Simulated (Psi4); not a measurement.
# SnO (SMILES [O]=[Sn]): HF/def2-SVP (core potential, sweep point 2)

Aim: the vertical ionisation energy of SnO at HF/def2-SVP (core potential, sweep point 2), from 2 runs. 

Program for the calculation: Psi4 1.11.

**1. The system as given**

The species is SnO (2 atoms), meant as a singlet with charge 0. SMILES: `[O]=[Sn]`. The coordinates come from a PBE0-D4/def2-TZVP relaxation.

Bond lengths: O1–Sn2 1.818 Å.

**2. The energy at HF/def2-SVP (core potential, sweep point 2)**

osn.dat

```
memory 1.6 GB

molecule {
  0 1
  O      0.000000     0.000000    -0.007080
  Sn     0.000000     0.000000     1.810660
  symmetry c1
}

set reference rhf
set puream true
set scf_type pk

e_tot, wfn = energy("hf/def2-SVP", return_wfn=True)
```

Started as:

```bash
$ psi4 -n 1 osn.dat osn.out
```

osn.out:

```text
Psi4 1.11 release

   => Loading Basis Set <=

    Name: DEF2-SVP
    Role: ORBITAL
    Keyword: BASIS

    !!!  WARNING: ECP capability is in beta. Please check occupations closely.  !!!

         ---------------------------------------------------------
                                   SCF
                              RHF Reference
                        1 Threads,   1525 MiB Core
         ---------------------------------------------------------

  ==> Geometry <==

    Molecular point group: c1
    Full point group: C_inf_v

    Geometry (in Angstrom), charge = 0, multiplicity = 1:

       Center              X                  Y                   Z               Mass
    ------------   -----------------  -----------------  -----------------  -----------------
         O            0.000000000000     0.000000000000    -1.603794355655    15.994914619570
         SN           0.000000000000     0.000000000000     0.213945644345   119.902201630000

  Running in c1 symmetry.

  Rotational constants: A = ************  B =      0.36152  C =      0.36152 [cm^-1]
  Rotational constants: A = ************  B =  10838.14179  C =  10838.14179 [MHz]
  Nuclear repulsion =   51.236804536358335

  Charge       = 0
  Multiplicity = 1
  Electrons    = 30
  Nalpha       = 15
  Nbeta        = 15

  ==> Algorithm <==

  SCF Algorithm Type is PK.
  DIIS enabled.
  MOM disabled.
  Fractional occupation disabled.
  Guess Type is SAD.
  Energy threshold   = 1.00e-06
  Density threshold  = 1.00e-06
  Integral threshold = 1.00e-12

  ==> Primary Basis <==

  Basis Set: DEF2-SVP
    Blend: DEF2-SVP
    Number of shells: 16
    Number of basis functions: 40
    Number of Cartesian functions: 43
    Spherical Harmonics?: true
    Max angular momentum: 2

  Core potential: DEF2-SVP
    Number of shells: 4
    Number of ECP primitives: 18
    Number of ECP core electrons: 28
    Max angular momentum: 3

  ==> Integral Setup <==

  Using in-core PK algorithm.
   Calculation information:
      Number of atoms:                   2
      Number of AO shells:              16
      Number of primitives:             35
      Number of atomic orbitals:        43
      Number of basis functions:        40

      Integral cutoff                 1.00e-12
      Number of threads:                 1

  Performing in-core PK
  Using 673220 doubles for integral storage.
  We computed 9312 shell quartets total.
  Whereas there are 9316 unique shell quartets.

  ==> DiskJK: Disk-Based J/K Matrices <==

    J tasked:                  Yes
    K tasked:                  Yes
    wK tasked:                  No
    Memory [MiB]:             1144
    Schwarz Cutoff:          1E-12

  Minimum eigenvalue in the overlap matrix is 3.3283308564E-02.
  Reciprocal condition number of the overlap matrix is 1.0186455088E-02.
    Using symmetric orthogonalization.

  ==> Pre-Iterations <==

  SCF Guess: Superposition of Atomic Densities via on-the-fly atomic UHF (no occupation information).

   -------------------------
    Irrep   Nso     Nmo
   -------------------------
     A         40      40
   -------------------------
    Total      40      40
   -------------------------

  ==> Iterations <==

                        Total Energy        Delta E     RMS |[F,P]|

   @RHF iter SAD:  -285.84583982569109   -2.85846e+02   0.00000e+00
   @RHF iter   1:  -287.79770110213400   -1.95186e+00   1.91551e-02 DIIS/ADIIS
   @RHF iter   2:  -286.92672979638593    8.70971e-01   3.79459e-02 DIIS/ADIIS
   @RHF iter   3:  -288.09973090941952   -1.17300e+00   2.19141e-03 DIIS/ADIIS
   @RHF iter   4:  -288.10302638061552   -3.29547e-03   7.48074e-04 DIIS/ADIIS
   @RHF iter   5:  -288.10354062985823   -5.14249e-04   1.42665e-04 DIIS/ADIIS
   @RHF iter   6:  -288.10356596404557   -2.53342e-05   2.31515e-05 DIIS
   @RHF iter   7:  -288.10356758505083   -1.62101e-06   1.07131e-05 DIIS
   @RHF iter   8:  -288.10356786648293   -2.81432e-07   4.37204e-06 DIIS
   @RHF iter   9:  -288.10356794140296   -7.49200e-08   5.24174e-07 DIIS
  Energy and wave function converged.

  ==> Post-Iterations <==

    Orbital Energies [Eh]
    ---------------------

    Doubly Occupied:

       1A    -20.491416     2A     -5.882465     3A     -4.073163
       4A     -4.073163     5A     -4.062642     6A     -1.356847
       7A     -1.342064     8A     -1.342064     9A     -1.331391
      10A     -1.331391    11A     -1.125709    12A     -0.551786
      13A     -0.398659    14A     -0.398659    15A     -0.379898

    Virtual:

      16A      0.022628    17A      0.022628    18A      0.137269
      19A      0.263574    20A      0.360991    21A      0.360991
      22A      0.469682    23A      0.485189    24A      0.485189
      25A      0.572626    26A      0.572626    27A      0.753992
      28A      1.352030    29A      1.386165    30A      1.386165
      31A      1.661794    32A      3.075995    33A      3.075995
      34A      3.111883    35A      3.111883    36A      3.293778
      37A     14.915046    38A     14.915046    39A     15.489496
      40A     52.324168

    Final Occupation by Irrep:
              A
    DOCC [    15 ]
    NA   [    15 ]
    NB   [    15 ]

  @RHF Final Energy:  -288.10356794140296

   => Energetics <=

    Nuclear Repulsion Energy =             51.2368045363583349
    One-Electron Energy =                -582.3981241288703359
    Two-Electron Energy =                 243.0577516511090437
    Total Energy =                       -288.1035679414029573

Computation Completed

Properties will be evaluated at   0.000000,   0.000000,   0.000000 [a0]

Properties computed using the SCF density matrix

 Multipole Moments:

 ------------------------------------------------------------------------------------
     Multipole            Electronic (a.u.)      Nuclear  (a.u.)        Total (a.u.)
 ------------------------------------------------------------------------------------

 L = 1.  Multiply by 2.5417464519 to convert [e a0] to [Debye]
 Dipole X            :         -0.0000001            0.0000000           -0.0000001
 Dipole Y            :         -0.0000000            0.0000000           -0.0000000
 Dipole Z            :         17.2937730          -15.3512859            1.9424871
 Magnitude           :                                                    1.9424871

 ------------------------------------------------------------------------------------

	total time  =          1 seconds =       0.02 minutes

    Psi4 run time: 0:00:01.19
```

It took 2.6 s on 1 thread of Intel Xeon at 2.70GHz, shared host; peak memory 0.19 GiB.

**3. The doublet cation**

job.inp

```
memory 1.6 GB

molecule {
  1 2
  O      0.000000     0.000000    -0.007080
  Sn     0.000000     0.000000     1.810660
  symmetry c1
}

set globals {
  basis def2-SVP
  reference uhf
  puream true
  scf_type pk
  maxiter 100
}

energy('hf')
```

Started as:

```bash
$ psi4 -i job.inp -o job.out -n 1
```

job.out:

```text
Psi4 1.11 release

   => Loading Basis Set <=

    Name: DEF2-SVP
    Role: ORBITAL
    Keyword: BASIS

    !!!  WARNING: ECP capability is in beta. Please check occupations closely.  !!!

         ---------------------------------------------------------
                                   SCF
                              UHF Reference
                        1 Threads,   1525 MiB Core
         ---------------------------------------------------------

  ==> Geometry <==

    Molecular point group: c1
    Full point group: C_inf_v

    Geometry (in Angstrom), charge = 1, multiplicity = 2:

       Center              X                  Y                   Z               Mass
    ------------   -----------------  -----------------  -----------------  -----------------
         O            0.000000000000     0.000000000000    -1.603794355655    15.994914619570
         SN           0.000000000000     0.000000000000     0.213945644345   119.902201630000

  Running in c1 symmetry.

  Rotational constants: A = ************  B =      0.36152  C =      0.36152 [cm^-1]
  Rotational constants: A = ************  B =  10838.14179  C =  10838.14179 [MHz]
  Nuclear repulsion =   51.236804536358335

  Charge       = 1
  Multiplicity = 2
  Electrons    = 29
  Nalpha       = 15
  Nbeta        = 14

  ==> Algorithm <==

  SCF Algorithm Type is PK.
  DIIS enabled.
  MOM disabled.
  Fractional occupation disabled.
  Guess Type is SAD.
  Energy threshold   = 1.00e-06
  Density threshold  = 1.00e-06
  Integral threshold = 1.00e-12

  ==> Primary Basis <==

  Basis Set: DEF2-SVP
    Blend: DEF2-SVP
    Number of shells: 16
    Number of basis functions: 40
    Number of Cartesian functions: 43
    Spherical Harmonics?: true
    Max angular momentum: 2

  Core potential: DEF2-SVP
    Number of shells: 4
    Number of ECP primitives: 18
    Number of ECP core electrons: 28
    Max angular momentum: 3

  ==> Integral Setup <==

  Using in-core PK algorithm.
   Calculation information:
      Number of atoms:                   2
      Number of AO shells:              16
      Number of primitives:             35
      Number of atomic orbitals:        43
      Number of basis functions:        40

      Integral cutoff                 1.00e-12
      Number of threads:                 1

  Performing in-core PK
  Using 673220 doubles for integral storage.
  We computed 9312 shell quartets total.
  Whereas there are 9316 unique shell quartets.

  ==> DiskJK: Disk-Based J/K Matrices <==

    J tasked:                  Yes
    K tasked:                  Yes
    wK tasked:                  No
    Memory [MiB]:             1144
    Schwarz Cutoff:          1E-12

  Minimum eigenvalue in the overlap matrix is 3.3283308564E-02.
  Reciprocal condition number of the overlap matrix is 1.0186455088E-02.
    Using symmetric orthogonalization.

  ==> Pre-Iterations <==

  SCF Guess: Superposition of Atomic Densities via on-the-fly atomic UHF (no occupation information).

   -------------------------
    Irrep   Nso     Nmo
   -------------------------
     A         40      40
   -------------------------
    Total      40      40
   -------------------------

  ==> Iterations <==

                        Total Energy        Delta E     RMS |[F,P]|

   @UHF iter SAD:  -285.84583982569109   -2.85846e+02   0.00000e+00
   @UHF iter   1:  -287.37023978117577   -1.52440e+00   1.89251e-02 ADIIS/DIIS
   @UHF iter   2:  -285.75689855195191    1.61334e+00   4.73713e-02 ADIIS/DIIS
   @UHF iter   3:  -287.72367384029855   -1.96678e+00   6.16028e-03 ADIIS/DIIS
   @UHF iter   4:  -287.76044004385182   -3.67662e-02   2.74591e-03 ADIIS/DIIS
   @UHF iter   5:  -287.78212904062480   -2.16890e-02   1.73094e-03 ADIIS/DIIS
   @UHF iter   6:  -287.80291435963125   -2.07853e-02   9.20390e-04 ADIIS/DIIS
   @UHF iter   7:  -287.80772487487707   -4.81052e-03   6.78588e-04 ADIIS/DIIS
   @UHF iter   8:  -287.80907305114249   -1.34818e-03   1.93214e-04 ADIIS/DIIS
   @UHF iter   9:  -287.80904493122659    2.81199e-05   2.04969e-04 ADIIS/DIIS
   @UHF iter  10:  -287.80919149285228   -1.46562e-04   3.50513e-05 DIIS
   @UHF iter  11:  -287.80919540137671   -3.90852e-06   2.34732e-05 DIIS
   @UHF iter  12:  -287.80919836513016   -2.96375e-06   5.38069e-06 DIIS
   @UHF iter  13:  -287.80919856693851   -2.01808e-07   2.83155e-06 DIIS
   @UHF iter  14:  -287.80919859735366   -3.04152e-08   5.20297e-07 DIIS
  Energy and wave function converged.

  ==> Post-Iterations <==

   @Spin Contamination Metric:   3.857344549E-02
   @S^2 Expected:                7.500000000E-01
   @S^2 Observed:                7.885734455E-01
   @S   Expected:                5.000000000E-01
   @S   Observed:                5.000000000E-01

    Orbital Energies [Eh]
    ---------------------

    Alpha Occupied:

       1A    -20.836394     2A     -6.185375     3A     -4.373471
       4A     -4.371448     5A     -4.371448     6A     -1.683518
       7A     -1.637170     8A     -1.637170     9A     -1.636799
      10A     -1.636799    11A     -1.503328    12A     -0.930520
      13A     -0.771401    14A     -0.771401    15A     -0.707437

    Alpha Virtual:

      16A     -0.220378    17A     -0.220378    18A     -0.099616
      19A      0.040743    20A      0.136696    21A      0.136696
      22A      0.203557    23A      0.238783    24A      0.238783
      25A      0.300569    26A      0.300569    27A      0.465241
      28A      0.993080    29A      1.066468    30A      1.066468
      31A      1.344589    32A      2.718157    33A      2.718157
      34A      2.736644    35A      2.736644    36A      2.890232
      37A     14.621546    38A     14.621546    39A     15.186738
      40A     52.022358

    Beta Occupied:

       1A    -20.795529     2A     -6.184646     3A     -4.372502
       4A     -4.372502     5A     -4.367066     6A     -1.656142
       7A     -1.638208     8A     -1.638208     9A     -1.635649
      10A     -1.635649    11A     -1.376028    12A     -0.744104
      13A     -0.710429    14A     -0.710429

    Beta Virtual:

      15A     -0.227048    16A     -0.215673    17A     -0.215673
      18A     -0.050697    19A      0.054405    20A      0.134030
      21A      0.134030    22A      0.233665    23A      0.233665
      24A      0.262214    25A      0.316208    26A      0.316208
      27A      0.492690    28A      1.097197    29A      1.097197
      30A      1.139132    31A      1.395312    32A      2.764581
      33A      2.764581    34A      2.828233    35A      2.828233
      36A      3.011353    37A     14.620057    38A     14.620057
      39A     15.192568    40A     52.022191

    Final Occupation by Irrep:
              A
    DOCC [    14 ]
    SOCC [     1 ]
    NA   [    15 ]
    NB   [    14 ]

  @UHF Final Energy:  -287.80919859735366

   => Energetics <=

    Nuclear Repulsion Energy =             51.2368045363583349
    One-Electron Energy =                -573.2012382045024879
    Two-Electron Energy =                 234.1552350707904964
    Total Energy =                       -287.8091985973536566

  UHF NO Occupations:
  HONO-2 :   13  A 1.9961566
  HONO-1 :   14  A 1.9892931
  HONO-0 :   15  A 1.0000000
  LUNO+0 :   16  A 0.0107069
  LUNO+1 :   17  A 0.0038434
  LUNO+2 :   18  A 0.0038434
  LUNO+3 :   19  A 0.0009407

Computation Completed

Properties will be evaluated at   0.000000,   0.000000,   0.000000 [a0]

Properties computed using the SCF density matrix

 Multipole Moments:

 ------------------------------------------------------------------------------------
     Multipole            Electronic (a.u.)      Nuclear  (a.u.)        Total (a.u.)
 ------------------------------------------------------------------------------------

 L = 1.  Multiply by 2.5417464519 to convert [e a0] to [Debye]
 Dipole X            :         -0.0000055            0.0000000           -0.0000055
 Dipole Y            :         -0.0000009            0.0000000           -0.0000009
 Dipole Z            :         16.6623493          -15.3512859            1.3110634
 Magnitude           :                                                    1.3110634

 ------------------------------------------------------------------------------------

	total time  =          1 seconds =       0.02 minutes

    Psi4 run time: 0:00:01.29
```

Run time: 3.3 s. Hardware: 1 thread of Intel Xeon at 2.70GHz, shared host; peak memory 0.19 GiB.

**4. Results**

At HF/def2-SVP (core potential, sweep point 2):

| quantity | value |
| --- | --- |
| singlet SnO: total energy | -288.10357 Eh |
| singlet SnO: dipole moment | 4.94 D |
| singlet SnO: HOMO energy | -10.34 eV |
| singlet SnO: LUMO energy | 0.62 eV |
| singlet SnO: HOMO–LUMO gap | 10.95 eV |
| doublet cation: total energy | -287.80920 Eh |
| doublet cation: HOMO energy (highest over α and β) | -19.25 eV |
| doublet cation: LUMO energy (lowest over α and β) | -6.18 eV |
| doublet cation: ⟨S²⟩ | 0.789 |
| vertical ionisation energy (to the doublet cation) | 8.010 eV |

The vertical ionisation energy comes to 8.01 eV (185 kcal/mol). The negative HOMO energy of the first species, 10.34 eV, lies 2.33 eV above that difference.
